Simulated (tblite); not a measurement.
# C4H12O2Si2: the cost of one run

The runs use tblite 0.8.0 and PySCF 2.14.0, with density-fitted response routines of our own; the level of theory stands in each step. All values are computed, except where a source is named. Atoms are numbered from 0 throughout.

## Step 1: The molecule as given

20 atoms, charge 0, multiplicity 1; geometry from: force field or distance geometry start.

Bonds of the start (Å): Si0–O1 1.68, O1–C2 1.40, C2–C3 1.55, C3–Si4 1.89, Si4–C5 1.88, C5–C6 1.53, C6–O7 1.43, O7–C2 1.43, Si0–H8 1.48, Si0–H9 1.48, Si0–H10 1.48, C2–H11 1.09, C3–H12 1.08, C3–H13 1.09, Si4–H14 1.50, Si4–H15 1.49, C5–H16 1.09, C5–H17 1.09, C6–H18 1.09, C6–H19 1.11.

## Step 2: Optimising the geometry with GFN2-xTB

What the job is given:

```
{"job": {"kind": "relax", "xc": "GFN2-xTB", "basis": "xTB"}, "charge": 0, "multiplicity": 1}
Si     2.960100    -0.375600     0.573100
O      1.406000     0.256900     0.558900
C      0.707100     0.305700    -0.657300
C     -0.300800     1.485100    -0.636100
Si    -1.805700     1.112800     0.438100
C     -2.132400    -0.687200     0.025900
C     -0.817300    -1.464600    -0.038000
O      0.080100    -0.927100    -1.013200
H      2.913500    -1.831300     0.298300
H      3.559800    -0.146000     1.909300
H      3.758300     0.317000    -0.460500
H      1.390500     0.540300    -1.477000
H     -0.670700     1.655700    -1.635800
H      0.191400     2.392100    -0.277900
H     -2.961400     1.984900     0.064700
H     -1.503000     1.277400     1.887800
H     -2.801700    -1.128900     0.768700
H     -2.620400    -0.735800    -0.949900
H     -1.039300    -2.494100    -0.331400
H     -0.319000    -1.526600     0.949100
```

Started as:

```
$ OMP_NUM_THREADS=1 python probes_run.py task.json out
```

This one command runs all jobs of the session in turn.

**Question.** How long does this first job take on 1 thread of Arm Neoverse N1, shared host, and how much memory does it need?

About 1.1 s, with a peak of 0.18 GiB.
